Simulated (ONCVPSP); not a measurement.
# Ta: generating and testing an ONCV potential

Task: generate the file, and judge it by its errors in other configurations, its logarithmic derivatives, its ghosts and its cutoff.

Method: ONCVPSP 4.0.1.1 (patched build), LDA (Perdew-Wang 92), scalar-relativistic.

### Step 1. Starting point

The settings as typed:

```
element                 : tantalum (Ta, Z = 73)
type                    : optimised norm-conserving Vanderbilt (ONCV)
frozen core             : [Kr] 4d10 4f14 5s2
valence charge          : 11
reference configuration : 5p6 5d3 6s2
partial waves           : 6s: rc 2.75 bohr, ncon 4, nbas 8, qcut 2.2 1/bohr, 2 projectors, debl 2.8 Ha; 5p: rc 1.85 bohr, ncon 3, nbas 6, qcut 8.4 1/bohr, 3 projectors, debl 0.8 Ha; 5d: rc 2.20 bohr, ncon 4, nbas 8, qcut 7.5 1/bohr, 2 projectors, debl 2.6 Ha
local potential         : polynomial inside 1.20 bohr (lpopt 5, dvloc0 0 Ha)
core correction         : Teter function, fcfact 1.75, rcfact 1.55
```

The outer shells as boxes (Hund's rule for the drawing; the calculation is spin-unpolarised):

```
[Kr] core
4d [↑↓][↑↓][↑↓][↑↓][↑↓]
4f [↑↓][↑↓][↑↓][↑↓][↑↓][↑↓][↑↓]
5s [↑↓]
5p [↑↓][↑↓][↑↓]
5d [↑ ][↑ ][↑ ][  ][  ]
6s [↑↓]
```

An earlier all-electron run gives the scale for the radii.

All-electron outer shells of the reference configuration (LDA (PZ), scalar-relativistic, ld1.x):

| shell | level (eV) | outermost node (bohr) | outermost maximum (bohr) |
| --- | --- | --- | --- |
| 5p | -39.56 | 0.58 | 1.13 |
| 4f | -24.93 | – | 0.44 |
| 6s | -5.62 | 1.32 | 2.74 |
| 5d | -3.79 | 0.65 | 1.58 |
| 6p | -1.48 | 1.59 | 3.89 |

### Step 2. Generating the potential

Input file Ta.dat:

```
# ATOM AND REFERENCE CONFIGURATION
# atsym  z   nc   nv     iexc    psfile
  Ta 73.00   11    3  -001012      upf
#
#   n    l    f
    1    0    2.00
    2    0    2.00
    2    1    6.00
    3    0    2.00
    3    1    6.00
    3    2   10.00
    4    0    2.00
    4    1    6.00
    4    2   10.00
    4    3   14.00
    5    0    2.00
    5    1    6.00
    5    2    3.00
    6    0    2.00
#
# PSEUDOPOTENTIAL AND OPTIMIZATION
# lmax
    2
#
#   l,   rc,      ep,       ncon, nbas, qcut
    0    2.75    0.00    4    8    2.20
    1    1.85    0.00    3    6    8.40
    2    2.20    0.00    4    8    7.50
#
# LOCAL POTENTIAL
# lloc, lpopt,  rc(5),   dvloc0
    4    5    1.20    0.00
#
# VANDERBILT-KLEINMAN-BYLANDER PROJECTORs
# l, nproj, debl
    0    2    2.80
    1    3    0.80
    2    2    2.60
#
# MODEL CORE CHARGE
# icmod, fcfact, rcfact
    3    1.75    1.55
#
# LOG DERIVATIVE ANALYSIS
# epsh1, epsh2, depsh
   -3.00    5.00    0.02
#
# OUTPUT GRID
# rlmax, drl
    6.00    0.01
#
# TEST CONFIGURATIONS
# ncnf
    4
# nvcnf
#   n    l    f
    3
    5    1    6.00
    5    2    3.00
    6    0    1.00
#
    3
    5    1    6.00
    5    2    3.00
    6    0    0.00
#
    3
    5    1    6.00
    5    2    2.00
    6    0    0.00
#
    4
    5    1    6.00
    5    2    3.00
    6    0    0.00
    6    1    2.00
#
```

Started as:

```bash
$ oncvpsp.x < Ta.dat > Ta.out
```

What the program wrote to Ta.out (without the consistency checks and plot data):

```text
ONCVPSP  (Optimized Norm-Conservinng Vanderbilt PSeudopotential)
scalar-relativistic version 4.0.1.1, modified

#   n    l    f        energy (Ha)
    1    0    2.00    -2.4737703E+03
    2    0    2.00    -4.2506209E+02
    2    1    6.00    -3.7263265E+02
    3    0    2.00    -9.7354838E+01
    3    1    6.00    -8.1763684E+01
    3    2   10.00    -6.3541866E+01
    4    0    2.00    -1.9824077E+01
    4    1    6.00    -1.4707383E+01
    4    2   10.00    -8.1583744E+00
    4    3   14.00    -9.1612882E-01
    5    0    2.00    -2.6898249E+00
    5    1    6.00    -1.4538906E+00
    5    2    3.00    -1.3900802E-01
    6    0    2.00    -2.0626629E-01

Reference configufation results
  iterations    28
  all-electron total energy (Ha)   -1.55953442D+04

Begin loop to  construct optimized pseudo wave functions
and semi-local pseudopoentials for all angular momenta

   Wellstate for l =  0  n =  9
     eigenvalue =   2.5937
     asymptotic potential =   3.0937
     half-point radius =  5.2347

Calculating optimized projector #   1

 for l=   0

    Fraction of norm inside rc  0.359855
    Optimizing pswf for qcut=   2.19 a_B^-1,  ecut=   2.40 Ha
    Residual kinetic energy error=  2.89D-03 Ha

    Energy error per electron        Cutoff
         Ha          eV             Ha
         0.01000     0.27211        1.71
         0.00100     0.02721        4.77
         0.00010     0.00272       19.22
         0.00001     0.00027       23.38

Calculating optimized projector #   2

 for l=   0

    Fraction of norm inside rc  0.135573
    Optimizing pswf for qcut=   2.19 a_B^-1,  ecut=   2.40 Ha
    Residual kinetic energy error=  3.22D-01 Ha

    Energy error per electron        Cutoff
         Ha          eV             Ha
         0.01000     0.27211       12.92
         0.00100     0.02721       28.09
         0.00010     0.00272       32.26
         0.00001     0.00027       39.84

WARNING wellstate: negative energy specified for n= 6 l=  1
WARNING scattering state with energy  0.25000000
WARNING will be used for the first projector

   Wellstate for l =  1  n =  6
     eigenvalue =   0.2500
     asymptotic potential =   0.7500
     half-point radius =  3.6021

   Wellstate for l =  1  n =  7
     eigenvalue =   1.0500
     asymptotic potential =   1.5500
     half-point radius =  4.5352

Calculating optimized projector #   1

 for l=   1

    Fraction of norm inside rc  0.886453
    Optimizing pswf for qcut=   8.41 a_B^-1,  ecut=  35.33 Ha
    Residual kinetic energy error=  8.59D-08 Ha

    Energy error per electron        Cutoff
         Ha          eV             Ha
         0.01000     0.27211        8.51
         0.00100     0.02721       19.86
         0.00010     0.00272       25.11
         0.00001     0.00027       28.93

Calculating optimized projector #   2

 for l=   1

    Fraction of norm inside rc  0.095265
    Optimizing pswf for qcut=   8.41 a_B^-1,  ecut=  35.33 Ha
    Residual kinetic energy error=  5.24D-08 Ha

    Energy error per electron        Cutoff
         Ha          eV             Ha
         0.01000     0.27211        7.25
         0.00100     0.02721       17.96
         0.00010     0.00272       24.13
         0.00001     0.00027       28.42

Calculating optimized projector #   3

 for l=   1

    Fraction of norm inside rc  0.076941
    Optimizing pswf for qcut=   8.41 a_B^-1,  ecut=  35.33 Ha
    Residual kinetic energy error=  7.04D-08 Ha

    Energy error per electron        Cutoff
         Ha          eV             Ha
         0.01000     0.27211        7.46
         0.00100     0.02721       18.41
         0.00010     0.00272       24.67
         0.00001     0.00027       28.89

   Wellstate for l =  2  n =  7
     eigenvalue =   2.4610
     asymptotic potential =   2.9610
     half-point radius =  3.7057

Calculating optimized projector #   1

 for l=   2

    Fraction of norm inside rc  0.576166
    Optimizing pswf for qcut=   7.50 a_B^-1,  ecut=  28.16 Ha
    Residual kinetic energy error=  6.17D-09 Ha

    Energy error per electron        Cutoff
         Ha          eV             Ha
         0.01000     0.27211       10.12
         0.00100     0.02721       14.01
         0.00010     0.00272       17.59
         0.00001     0.00027       20.65

Calculating optimized projector #   2

 for l=   2

    Fraction of norm inside rc  0.189347
    Optimizing pswf for qcut=   7.50 a_B^-1,  ecut=  28.16 Ha
    Residual kinetic energy error=  1.98D-08 Ha

    Energy error per electron        Cutoff
         Ha          eV             Ha
         0.01000     0.27211       12.24
         0.00100     0.02721       15.68
         0.00010     0.00272       18.24
         0.00001     0.00027       20.52

Construct Vanderbilt / Kleinmman-Bylander projectors

B matrix Hermiticity error, ll=   0
   1   2    1.2052E-04

  Orthonormal projector coefficients  1.0760E+01  1.3770E+00

B matrix Hermiticity error, ll=   1
   1   2    2.3064E-04
   1   3   -2.9464E-04
   2   3    4.5592E-05

  Orthonormal projector coefficients  1.1305E+01  2.4243E+00  2.1144E-01

B matrix Hermiticity error, ll=   2
   1   2   -2.1015E-04

  Orthonormal projector coefficients  5.1404E+00  5.9886E-01

Model core correction analysis
  based on d2Exc/dn_idn_j

d2excae - all-electron derivatives

   -2.262051D-02   -1.289316D-02   -3.287772D-03
   -1.289312D-02   -1.657044D-02   -1.352020D-02
   -3.287623D-03   -1.351807D-02   -2.197310D-02

d2excps - pseudofunction derivatives with no core correction

   -3.880455D-02   -1.813104D-02   -4.326246D-03
   -1.813160D-02   -1.910055D-02   -1.459782D-02
   -4.326197D-03   -1.459573D-02   -2.237277D-02

rms 2nd derivative error    6.035461E-03

rmatch, rhocmatch    1.1282    5.4527

Teter function model core charge with specified parameters

d2excps - pseudofunction derivatives with core correction

   -2.939512D-02   -1.488465D-02   -3.869980D-03
   -1.488473D-02   -1.739558D-02   -1.422524D-02
   -3.869857D-03   -1.422311D-02   -2.224169D-02

rms 2nd derivative error    2.500067E-03

Pseudoatom total energy  -38.459015

Diagnostic tests using Vanderbilt-Kleinman-Bylander pseudopotentials
  1 or more projectors used as specified by nproj input data

   l    rcore       rmatch      e in        delta e   norm test  slope test

   0   2.7510061   2.8345326  -0.2062663  -0.0000005   1.0000163   1.0000384
   0   2.7510061   2.8345326   2.5937337   0.0000393   1.0003122   1.0003122

   1   1.8536376   1.9099181  -1.4538906  -0.0000023   1.0001495   1.0001552
   1   1.8536376   1.9099181   0.2500000   0.0000230   1.0003038   1.0003038
   1   1.8536376   1.9099181   1.0500000   0.0000450   1.0002972   1.0002972

   2   2.2047851   2.2717272  -0.1390080   0.0000003   1.0000414   1.0000474
   2   2.2047851   2.2717272   2.4609920   0.0000474   1.0001933   1.0001933

 Testing for bound ghosts
   n   l    E NL Schr. Eq   E Basis Diag.   E Cutoff

       0                       -3.921031     34.44  WARNING - GHOST(-)
   1   0       -0.206267       -0.204753     34.44

   2   1       -1.453893       -1.453886     65.11

   3   2       -0.139008       -0.136321     70.80

 Testing for highly-localized positive-energy ghosts
       l    <radius>/rc     E Basis Diag.   E Cutoff

       0        0.927182        3.262724     34.44  WARNING - GHOST(+)

Test configuration 0

   n   l     f        eae           eps        diff
   1   0  2.0000-2473.77031256
   2   0  2.0000 -425.06208905
   2   1  6.0000 -372.63264963
   3   0  2.0000  -97.35483788
   3   1  6.0000  -81.76368361
   3   2 10.0000  -63.54186609
   4   0  2.0000  -19.82407657
   4   1  6.0000  -14.70738333
   4   2 10.0000   -8.15837441
   4   3 14.0000   -0.91612882
   5   0  2.0000   -2.68982487
   5   1  6.0000   -1.45389064   -1.45389294   -2.30D-06
   5   2  3.0000   -0.13900802   -0.13900771    3.09D-07
   6   0  2.0000   -0.20626629   -0.20626675   -4.58D-07

    Total energies and differences
      AE_ref= -1.55953442D+04  AE_tst= -1.55953442D+04  dif=  0.00D+00
      PS_ref= -3.84590148D+01  PS_tst= -3.84590148D+01  dif=  3.55D-14
      PSP excitation error= -3.55D-14

Test configuration 1

   n   l     f        eae           eps        diff
   1   0  2.0000-2474.04028140
   2   0  2.0000 -425.33030804
   2   1  6.0000 -372.90093880
   3   0  2.0000  -97.62313853
   3   1  6.0000  -82.03198611
   3   2 10.0000  -63.81005602
   4   0  2.0000  -20.09243828
   4   1  6.0000  -14.97572689
   4   2 10.0000   -8.42663470
   4   3 14.0000   -1.18428729
   5   0  2.0000   -2.95784342
   5   1  6.0000   -1.72213146   -1.71977531    2.36D-03
   5   2  3.0000   -0.39533187   -0.39479919    5.33D-04
   6   0  1.0000   -0.43753262   -0.43773329   -2.01D-04

    Total energies and differences
      AE_ref= -1.55953442D+04  AE_tst= -1.55950247D+04  dif=  3.19D-01
      PS_ref= -3.84590148D+01  PS_tst= -3.81393177D+01  dif=  3.20D-01
      PSP excitation error= -2.07D-04

Test configuration 2

   n   l     f        eae           eps        diff
   1   0  2.0000-2474.35260788
   2   0  2.0000 -425.64023169
   2   1  6.0000 -373.21097073
   3   0  2.0000  -97.93277729
   3   1  6.0000  -82.34163088
   3   2 10.0000  -64.11960479
   4   0  2.0000  -20.40215602
   4   1  6.0000  -15.28544159
   4   2 10.0000   -8.73625985
   4   3 14.0000   -1.49362762
   5   0  2.0000   -3.26645362
   5   1  6.0000   -2.02985650   -2.02456311    5.29D-03
   5   2  3.0000   -0.68465087   -0.68335211    1.30D-03

    Total energies and differences
      AE_ref= -1.55953442D+04  AE_tst= -1.55944624D+04  dif=  8.82D-01
      PS_ref= -3.84590148D+01  PS_tst= -3.75765181D+01  dif=  8.82D-01
      PSP excitation error= -7.12D-04

Test configuration 3

   n   l     f        eae           eps        diff
   1   0  2.0000-2474.81796007
   2   0  2.0000 -426.10728867
   2   1  6.0000 -373.67805476
   3   0  2.0000  -98.39650394
   3   1  6.0000  -82.80538417
   3   2 10.0000  -64.58394658
   4   0  2.0000  -20.86588655
   4   1  6.0000  -15.74938122
   4   2 10.0000   -9.20048878
   4   3 14.0000   -1.95672383
   5   0  2.0000   -3.72505846
   5   1  6.0000   -2.47825981   -2.47641056    1.85D-03
   5   2  2.0000   -1.08242924   -1.08201878    4.10D-04

    Total energies and differences
      AE_ref= -1.55953442D+04  AE_tst= -1.55935831D+04  dif=  1.76D+00
      PS_ref= -3.84590148D+01  PS_tst= -3.66980867D+01  dif=  1.76D+00
      PSP excitation error=  1.56D-04

Test configuration 4

   n   l     f        eae           eps        diff
   1   0  2.0000-2473.87965697
   2   0  2.0000 -425.16988524
   2   1  6.0000 -372.74040577
   3   0  2.0000  -97.46292071
   3   1  6.0000  -81.87175044
   3   2 10.0000  -63.64982922
   4   0  2.0000  -19.93239788
   4   1  6.0000  -14.81569244
   4   2 10.0000   -8.26660415
   4   3 14.0000   -1.02422462
   5   0  2.0000   -2.79779413
   5   1  6.0000   -1.56127739   -1.55598102    5.30D-03
   5   2  3.0000   -0.23066244   -0.22989585    7.67D-04
   6   1  2.0000   -0.10267829   -0.10269844   -2.01D-05

    Total energies and differences
      AE_ref= -1.55953442D+04  AE_tst= -1.55950215D+04  dif=  3.23D-01
      PS_ref= -3.84590148D+01  PS_tst= -3.81355854D+01  dif=  3.23D-01
      PSP excitation error= -7.08D-04
```

Run time: 7.1 s. Hardware: 1 thread of Neoverse-N1, shared host.

The projector energies used in the p channel were -1.454, 0.250, 1.050 Ha; the program set a typed value aside.

Partial waves on a coarse radial grid (AE all-electron, PS pseudo):

| r (bohr) | 5p AE | 5p PS | 5d AE | 5d PS |
| --- | --- | --- | --- | --- |
| 0.138 | 0.3423 | 0.0314 | 0.1842 | 0.0031 |
| 0.275 | -0.2369 | 0.1225 | -0.1620 | 0.0234 |
| 0.413 | -0.5088 | 0.2669 | -0.2989 | 0.0726 |
| 0.550 | -0.1279 | 0.4460 | -0.1616 | 0.1521 |
| 0.688 | 0.3762 | 0.6364 | 0.0652 | 0.2558 |
| 0.825 | 0.7476 | 0.8042 | 0.2779 | 0.3689 |
| 0.963 | 0.9515 | 0.9241 | 0.4462 | 0.4780 |
| 1.100 | 1.0181 | 0.9788 | 0.5642 | 0.5695 |
| 1.238 | 0.9946 | 0.9693 | 0.6407 | 0.6376 |
| 1.375 | 0.9197 | 0.9089 | 0.6837 | 0.6800 |
| 1.513 | 0.8193 | 0.8164 | 0.7023 | 0.7001 |
| 1.650 | 0.7123 | 0.7119 | 0.7032 | 0.7021 |
| 1.788 | 0.6074 | 0.6073 | 0.6917 | 0.6913 |
| 1.925 | 0.5117 | 0.5116 | 0.6721 | 0.6720 |
| 2.062 | 0.4267 | 0.4266 | 0.6472 | 0.6471 |
| 2.200 | 0.3526 | 0.3525 | 0.6188 | 0.6187 |
| 2.338 | 0.2895 | 0.2894 | 0.5886 | 0.5886 |
| 2.475 | 0.2369 | 0.2368 | 0.5579 | 0.5579 |
| 2.613 | 0.1928 | 0.1927 | 0.5270 | 0.5270 |
| 2.750 | 0.1566 | 0.1565 | 0.4968 | 0.4968 |
| 2.888 | 0.1266 | 0.1266 | 0.4673 | 0.4673 |
| 3.025 | 0.1024 | 0.1023 | 0.4390 | 0.4389 |
| 3.162 | 0.0826 | 0.0826 | 0.4118 | 0.4118 |
| 3.300 | 0.0664 | 0.0664 | 0.3857 | 0.3857 |
| 3.438 | 0.0533 | 0.0533 | 0.3609 | 0.3609 |
| 3.575 | 0.0428 | 0.0428 | 0.3376 | 0.3376 |

Densities times 4π (e/bohr³); a dash where the program caps the true core:

| r (bohr) | pseudo valence | true core | model core |
| --- | --- | --- | --- |
| 0.138 | 0.3228 | – | 9.356 |
| 0.413 | 2.61 | – | 7.992 |
| 0.688 | 5.568 | – | 5.806 |
| 0.963 | 6.301 | 12.9 | 3.547 |
| 1.238 | 4.531 | 3.198 | 1.789 |
| 1.513 | 2.468 | 0.8787 | 0.7211 |
| 1.788 | 1.242 | 0.2471 | 0.219 |
| 2.062 | 0.6737 | 0.07132 | 0.04468 |
| 2.338 | 0.4081 | 0.02105 | 0.004215 |
| 2.613 | 0.2679 | 0.006498 | 2.418e-06 |
| 2.888 | 0.1828 | 0.002096 | 0.0002005 |
| 3.162 | 0.127 | 0.0007105 | 8.588e-05 |
| 3.438 | 0.08835 | 0.000249 | 1.709e-06 |

### Step 3. Transferability, from the output's test configurations

The tests as a table, with energies relative to 5p6 5d3 6s2.

```csv
valence configuration,charge,ΔE all-electron (eV),error AE − PS (meV)
5p6 5d3 6s1,+1,8.694,-5.6
5p6 5d3 6s0,+2,23.995,-19
5p6 5d2 6s0,+3,47.922,+4.2
5p6 5d3 6s0 6p2,0,8.782,-19
```

### Step 4. Does it scatter like the atom?

Taken from the files of the generation run. The phase is arctan(r·R′/R) of the radial function R, unwrapped, with energies in Ha. A pole is an energy at which the radial function vanishes at the test radius. The pseudo phase is shifted by a multiple of π to meet the all-electron one at the reference energy. Levels narrower than the energy grid can be missing from the poles. The last column is the largest difference on the grid between −0.5 and +0.5 Ha.

```tsv
channel	radius (bohr)	reference (Ha)	poles AE	poles PS	window around the reference with phases within 0.05 rad (Ha)	largest difference near zero (rad)
s	2.78	-0.21	-2.68, 0.89	0.86, 3.17	-2.6 to 2.9	0.002
p	1.88	-1.45	-0.89	-0.89	the whole range	0.000
d	2.23	-0.14	0.57	0.57	the whole range	0.000
```

Phases (rad) along the scan:

| E (Ha) | s AE | s PS | p AE | p PS |
| --- | --- | --- | --- | --- |
| -2.98 | 1.369 | -1.762 | 1.118 | 1.118 |
| -2.54 | -1.764 | -1.786 | 0.926 | 0.926 |
| -2.10 | -1.813 | -1.821 | 0.274 | 0.274 |
| -1.66 | -1.871 | -1.876 | -1.019 | -1.019 |
| -1.22 | -1.977 | -1.982 | -1.443 | -1.443 |
| -0.78 | -2.271 | -2.277 | -1.602 | -1.602 |
| -0.34 | -3.526 | -3.527 | -1.701 | -1.701 |
| 0.10 | -4.406 | -4.407 | -1.788 | -1.788 |
| 0.54 | -4.625 | -4.628 | -1.891 | -1.891 |
| 0.98 | -4.732 | -4.737 | -2.043 | -2.043 |
| 1.42 | -4.823 | -4.830 | -2.331 | -2.331 |
| 1.86 | -4.952 | -4.963 | -2.961 | -2.960 |
| 2.30 | -5.336 | -5.350 | -3.760 | -3.760 |
| 2.74 | -7.020 | -7.033 | -4.177 | -4.177 |
| 3.18 | -7.569 | -7.886 | -4.369 | -4.369 |
| 3.62 | -7.705 | -10.777 | -4.475 | -4.475 |
| 4.06 | -7.771 | -10.871 | -4.542 | -4.542 |
| 4.50 | -7.812 | -10.919 | -4.589 | -4.589 |
| 4.94 | -7.844 | -10.952 | -4.625 | -4.625 |

### Step 5. Convergence and ghost test

Read off the output, the cutoffs (Ha) at which the residual kinetic energy of the hardest occupied pseudo-wave falls to 1 and 0.1 mHa per electron: 20 Ha and 25 Ha.

The program's own ghost test: GHOST(-) flagged for s at -106.7 eV; GHOST(+) flagged for s at 88.8 eV.

Cutoff (Ha) at which the first wave of each channel reaches a given error (Ha per electron):

| error | s | p | d |
| --- | --- | --- | --- |
| 1.0e-02 | 1.7 | 8.5 | 10.1 |
| 3.2e-03 | 2.5 | 16.2 | 12.1 |
| 1.0e-03 | 4.8 | 19.9 | 14.0 |
| 3.2e-04 | 11.2 | 22.7 | 15.9 |
| 1.0e-04 | 19.2 | 25.1 | 17.6 |
| 3.2e-05 | 21.7 | 27.2 | 19.1 |
| 1.0e-05 | 23.4 | 28.9 | 20.7 |

### Step 6. What came out

| quantity | value |
| --- | --- |
| cutoffs for 1 and 0.1 mHa per electron, occupied waves | 20 Ha and 25 Ha |
| bound ghosts | s at -106.70 eV |
| GHOST(+) flags | s at 89 eV |
| largest test error (AE − PS) | -19 meV, for 5p6 5d3 6s0 |
| largest phase difference near zero energy, channels read | 0.002 rad |
| rms error of d²Exc/dn², without and with the model core | 6.04 and 2.50 mHa |
| projector energies reset by the program | p: -1.454, 0.250, 1.050 Ha |

A bound ghost (s) makes it unfit for use: electrons can fall into a state that the atom doesn't have. The worst unpolarised test, 5p6 5d3 6s0, is off by 19 meV on 24.0 eV; by total energies transferability rates as good. Atomic tests can pass in spite of a ghost, since they solve only for the levels asked. By its cutoff, 20 Ha for the looser tolerance, it is of middling hardness. At the looser tolerance the 5p wave is the slowest; 5d needs 14 Ha. Near zero energy the phases of the channels with partial waves agree within 0.002 rad. The program also flags highly localised states, GHOST(+) (s). 
